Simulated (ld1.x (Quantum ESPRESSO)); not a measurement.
**A PAW potential for Ce, from input to tests**

Do these settings give a usable potential? It is generated, then checked for transferability, scattering, ghosts and hardness.

The numbers are computed with ld1.x (Quantum ESPRESSO) 7.5 (PBE, scalar-relativistic, spin-unpolarised reference atom).

## (1) Starting point

The settings as typed:

* element: cerium (Ce, Z = 58)
* type: PAW
* frozen core: [Kr] 4d10
* valence charge: 12
* reference configuration: 4f1 5s2 5p6 5d1 6s0 6p0 (charge +2)
* partial waves: 5s (bound): rcut 1.90, rcutus 2.55 bohr; 6s (bound, empty): rcut 1.90, rcutus 2.55 bohr; 5p (bound): rcut 2.25, rcutus 2.65 bohr; 6p (bound, empty): rcut 2.25, rcutus 2.65 bohr; 5d (bound): rcut 3.10, rcutus 3.65 bohr; 5d channel at 1.4 Ry: rcut 3.10, rcutus 3.65 bohr; 4f (bound): rcut 0.90, rcutus 1.05 bohr; 4f channel at 0.5 Ry: rcut 0.90, rcutus 1.05 bohr
* local potential: all-electron potential smoothed inside 2.75 bohr (lloc = -1)
* core correction: Bessel-smoothed model core, default radius (core density twice the valence density)
* augmentation charge: PSQ, inside the norm-conserving radii

The nodes and maxima of the atom's own shells, from an earlier all-electron run, set the scale for the radii.

All-electron outer shells of the reference configuration (PBE, scalar-relativistic, ld1.x):

```tsv
shell	level (eV)	outermost node (bohr)	outermost maximum (bohr)
4p	-223.93	0.33	0.62
4d	-123.35	0.31	0.66
5s	-53.37	0.75	1.37
5p	-35.93	0.81	1.55
4f	-18.18	–	0.71
5d	-14.85	0.92	2.07
6s	-13.76	1.79	3.37
6p	-10.08	2.09	4.06
```

## (2) Generation

Input file Ce.in:

```
 &input
   title='Ce', zed=58., rel=1, dft='PBE', iswitch=3,
   config='[Xe] 4f1 5d1 6s0 6p0',
   nld=4, rlderiv=3.95, eminld=-6.0, emaxld=5.0, deld=0.02
 /
 &inputp
   pseudotype=3, lpaw=.true., tm=.true., lloc=-1, rcloc=2.75,
   nlcc=.true., new_core_ps=.true.,
   which_augfun='PSQ', rmatch_augfun_nc=.true.,
   file_pseudopw='Ce.UPF', file_wfcaegen='ae.wfc', file_wfcncgen='nc.wfc', file_beta='beta', file_chi='chi', file_wfcusgen='us.wfc'
 /
8
5S  1  0   2.00   0.00  1.90  2.55  0.0
6S  2  0   0.00   0.00  1.90  2.55  0.0
5P  2  1   6.00   0.00  2.25  2.65  0.0
6P  3  1   0.00   0.00  2.25  2.65  0.0
5D  3  2   1.00   0.00  3.10  3.65  0.0
5D  3  2   0.00   1.40  3.10  3.65  0.0
4F  4  3   1.00   0.00  0.90  1.05  0.0
4F  4  3   0.00   0.50  0.90  1.05  0.0
 &test
   configts(1)='4f1 5s2 5p6 5d1 6s0 6p0'
 /
```

Command:

```console
$ ld1.x < Ce.in > Ce.out
```

Output in Ce.out (without the banner and most projector matrices):

```text
     Program LD1 v.7.5
     --------------------------- All-electron run ----------------------------

     Ce
     scalar relativistic calculation

     atomic number is 58.00
     dft =PBE   lsd =0 sic =0 latt =0  beta=0.20 tr2=1.0E-14
     Exchange-correlation= PBE
                           (   1   4   3   4   0   0   0)
     mesh =1255 r(mesh) = 100.94310 a.u. xmin = -7.00 dx = 0.01250
     1 Ry =  13.60569312 eV, c = 137.03599908

     n l     nl                  e(Ry)          e(Ha)          e(eV)
     1 0     1S 1( 2.00)     -2960.8350     -1480.4175    -40284.2120
     2 0     2S 1( 2.00)      -474.8670      -237.4335     -6460.8940
     2 1     2P 1( 6.00)      -425.3731      -212.6865     -5787.4956
     3 0     3S 1( 2.00)      -102.9983       -51.4992     -1401.3635
     3 1     3P 1( 6.00)       -87.2598       -43.6299     -1187.2299
     4 0     4S 1( 2.00)       -21.5957       -10.7979      -293.8249
     4 1     4P 1( 6.00)       -16.4585        -8.2293      -223.9299
     3 2     3D 1(10.00)       -64.9111       -32.4555      -883.1602
     5 0     5S 1( 2.00)        -3.9228        -1.9614       -53.3724
     5 1     5P 1( 6.00)        -2.6411        -1.3206       -35.9346
     4 2     4D 1(10.00)        -9.0658        -4.5329      -123.3464
     4 3     4F 1( 1.00)        -1.3361        -0.6681       -18.1791
     5 2     5D 1( 1.00)        -1.0918        -0.5459       -14.8545
     6 0     6S 1( 0.00)        -1.0116        -0.5058       -13.7631
     6 1     6P 1( 0.00)        -0.7409        -0.3704       -10.0800

     final scf error:  5.7E-15 reached in  34 iterations

     Etot =  -17719.659619 Ry,   -8859.829810 Ha, -241088.251026 eV

     Ekin =   18782.129317 Ry,    9391.064658 Ha,  255543.887681 eV
     Encl =  -42870.493766 Ry,  -21435.246883 Ha, -583282.782208 eV
     Eh   =    6786.519454 Ry,    3393.259727 Ha,   92335.301067 eV
     Exc  =    -417.814625 Ry,    -208.907312 Ha,   -5684.657568 eV

     normalization and overlap integrals

     s(1S/1S) =  1.000000  <r> =   0.0246  <r2> =    0.0008  r(max) =   0.0158
     s(2S/2S) =  1.000000  <r> =   0.1052  <r2> =    0.0131  r(max) =   0.0887
     s(2P/2P) =  1.000000  <r> =   0.0924  <r2> =    0.0104  r(max) =   0.0717
     s(3S/3S) =  1.000000  <r> =   0.2786  <r2> =    0.0887  r(max) =   0.2534
     s(3P/3P) =  1.000000  <r> =   0.2767  <r2> =    0.0887  r(max) =   0.2502
     s(4S/4S) =  1.000000  <r> =   0.6373  <r2> =    0.4580  r(max) =   0.5928
     s(4P/4P) =  1.000000  <r> =   0.6747  <r2> =    0.5174  r(max) =   0.6154
     s(3D/3D) =  1.000000  <r> =   0.2536  <r2> =    0.0758  r(max) =   0.2049
     s(5S/5S) =  1.000000  <r> =   1.5148  <r2> =    2.5746  r(max) =   1.3697
     s(5P/5P) =  1.000000  <r> =   1.7457  <r2> =    3.4423  r(max) =   1.5520
     s(4D/4D) =  1.000000  <r> =   0.7441  <r2> =    0.6420  r(max) =   0.6551
     s(4F/4F) =  1.000000  <r> =   1.0870  <r2> =    1.5435  r(max) =   0.7061
     s(5D/5D) =  1.000000  <r> =   2.5414  <r2> =    7.4675  r(max) =   2.0690
     s(6S/6S) =  1.000000  <r> =   3.6960  <r2> =   15.2247  r(max) =   3.3688
     s(6P/6P) =  1.000000  <r> =   4.4330  <r2> =   21.9040  r(max) =   4.0636

     ------------------------ End of All-electron run ------------------------

     --------------------- Generating PAW atomic setup --------------------

      Generating local potential from pseudized AE potential:
      Matching radius rcloc =   2.7500

      Local pseudo, rcloc= 2.758 Estimated cut-off energy=     3.06 Ry

      Computing core charge for nlcc:

       r > 1.09 : true rho core
      Core charge pseudized with two Bessel functions
      Integrated core pseudo-charge :  21.71
      Wfc-us  5S rcutus= 2.559  Estimated cut-off energy=     8.60 Ry
      Wfc-us  6S rcutus= 2.559  Estimated cut-off energy=    17.54 Ry
      Wfc-us  5P rcutus= 2.624  Estimated cut-off energy=    12.37 Ry
      Wfc-us  6P rcutus= 2.624  Estimated cut-off energy=    22.82 Ry
      Wfc-us  5D rcutus= 3.631  Estimated cut-off energy=     9.03 Ry
      Wfc-us  5D rcutus= 3.631  Estimated cut-off energy=     9.54 Ry
      Wfc-us  4F rcutus= 1.040  Estimated cut-off energy=   143.48 Ry
      Wfc-us  4F rcutus= 1.040  Estimated cut-off energy=   152.62 Ry

     Required augmentation: PSQ   radius:    3.650000

     Q pseudized with Bessel functions
     Expected ecutrho=     845.0291 due to l1=  3   l2=  3

     Estimated PAW energy = -480.349052 Ryd

     The PAW screened D coefficients
     2.93543     2.52547     0.00000     0.00000     0.00000     0.00000
     0.00000     0.00000
     2.52547     1.55549     0.00000     0.00000     0.00000     0.00000
     0.00000     0.00000
     0.00000     0.00000    -0.01696     0.54364     0.00000     0.00000
     0.00000     0.00000
     0.00000     0.00000     0.54364     0.24971     0.00000     0.00000
     0.00000     0.00000
     0.00000     0.00000     0.00000     0.00000    -0.35296    -0.17185
     0.00000     0.00000
     0.00000     0.00000     0.00000     0.00000    -0.17185     0.26687
     0.00000     0.00000
     0.00000     0.00000     0.00000     0.00000     0.00000     0.00000
   -10.00648    -6.04980
     0.00000     0.00000     0.00000     0.00000     0.00000     0.00000
    -6.04980    -3.94782

     The PAW descreened D coefficients (US)
    -0.78646    -0.74484     0.00000     0.00000     0.00000     0.00000
     0.00000     0.00000
    -0.74484    -1.06194     0.00000     0.00000     0.00000     0.00000
     0.00000     0.00000
     0.00000     0.00000    -0.25155    -0.61758     0.00000     0.00000
     0.00000     0.00000
     0.00000     0.00000    -0.61758    -1.02264     0.00000     0.00000
     0.00000     0.00000
     0.00000     0.00000     0.00000     0.00000    -0.00177     1.01493
     0.00000     0.00000
     0.00000     0.00000     0.00000     0.00000     1.01493     1.13024
     0.00000     0.00000
     0.00000     0.00000     0.00000     0.00000     0.00000     0.00000
    -8.86314    -5.17028
     0.00000     0.00000     0.00000     0.00000     0.00000     0.00000
    -5.17028    -3.25988

     ------------------- End of pseudopotential generation -------------------

     [... the all-electron block is printed once more ...]


     Computing logarithmic derivative in   3.93860
     Computing logarithmic derivative in   3.93860
     Computing the partial wave expansion
     R is outside the sphere for l=    0 j= 0.00
     R is outside the sphere for l=    0 j= 0.00
     R is outside the sphere for l=    1 j= 0.00
     R is outside the sphere for l=    1 j= 0.00
     R is outside the sphere for l=    2 j= 0.00
     R is outside the sphere for l=    2 j= 0.00
     R is outside the sphere for l=    3 j= 0.00
     R is outside the sphere for l=    3 j= 0.00

     ---------------------- Testing the pseudopotential ----------------------

     Ce
     scalar relativistic calculation

     atomic number is 58.00   valence charge is 12.00
     dft = SLA  PW   PBX  PBC   lsd =0 sic =0 latt =0  beta=0.20 tr2=1.0E-14
     mesh =1255 r(mesh) = 100.94310 xmin = -7.00 dx = 0.01250

     n l     nl             e AE (Ry)        e PS (Ry)    De AE-PS (Ry)
     4 3     4F   1( 1.00)       -1.33614       -1.33614       -0.00000
     1 0     5S   1( 2.00)       -3.92280       -3.92280       -0.00000
     2 1     5P   1( 6.00)       -2.64115       -2.64115       -0.00000
     3 2     5D   1( 1.00)       -1.09179       -1.09179       -0.00000
     2 0     6S   1( 0.00)       -1.01157       -1.01157       -0.00000
     3 1     6P   1( 0.00)       -0.74086       -0.74086       -0.00000

     eps = 5.6E-15  iter =  3

     Etot =  -17719.659619 Ry,   -8859.829810 Ha, -241088.251026 eV
     Etotps =  -480.349052 Ry,    -240.174526 Ha,   -6535.481791 eV

     Ekin =     136.904528 Ry,      68.452264 Ha,    1862.681001 eV
     Encl =    -252.203705 Ry,    -126.101852 Ha,   -3431.406209 eV
     Ehrt =      52.764751 Ry,      26.382375 Ha,     717.901004 eV
     Ecxc =    -417.814626 Ry,    -208.907313 Ha,   -5684.657587 eV
     (Ecc =     -61.839015 Ry,     -30.919507 Ha,    -841.362661 eV)

     ---------------------- End of pseudopotential test ----------------------
```

Run time: 2.5 s. Hardware: 1 thread of Neoverse-V2, shared host. This counts the later configuration tests of the new file too.

Partial waves on a coarse radial grid (AE all-electron, PS pseudo):

```csv
r (bohr),4f AE,4f PS,6s AE,6s PS
0.182,0.1909,0.0170,0.1292,0.2558
0.365,0.6368,0.2006,-0.0937,0.4779
0.548,0.8995,0.5959,-0.1912,0.6360
0.730,0.9557,0.8916,-0.0017,0.7129
0.912,0.9024,0.9038,0.2064,0.7064
1.095,0.8081,0.8081,0.3144,0.6259
1.277,0.7070,0.7070,0.3141,0.4912
1.460,0.6103,0.6103,0.2360,0.3247
1.642,0.5230,0.5230,0.1144,0.1507
1.825,0.4454,0.4454,-0.0246,-0.0155
2.007,0.3784,0.3784,-0.1608,-0.1617
2.190,0.3205,0.3205,-0.2845,-0.2865
2.372,0.2713,0.2713,-0.3886,-0.3891
2.555,0.2293,0.2293,-0.4723,-0.4723
2.738,0.1938,0.1938,-0.5351,-0.5351
2.920,0.1639,0.1639,-0.5786,-0.5786
3.102,0.1387,0.1387,-0.6051,-0.6051
3.285,0.1172,0.1172,-0.6173,-0.6173
3.468,0.0991,0.0991,-0.6171,-0.6171
3.650,0.0839,0.0839,-0.6069,-0.6069
3.832,0.0709,0.0709,-0.5890,-0.5890
4.015,0.0599,0.0599,-0.5649,-0.5649
4.198,0.0506,0.0506,-0.5364,-0.5364
4.380,0.0427,0.0427,-0.5051,-0.5051
4.562,0.0361,0.0361,-0.4719,-0.4719
4.745,0.0304,0.0304,-0.4378,-0.4378
```

[end of part 1 of 2]
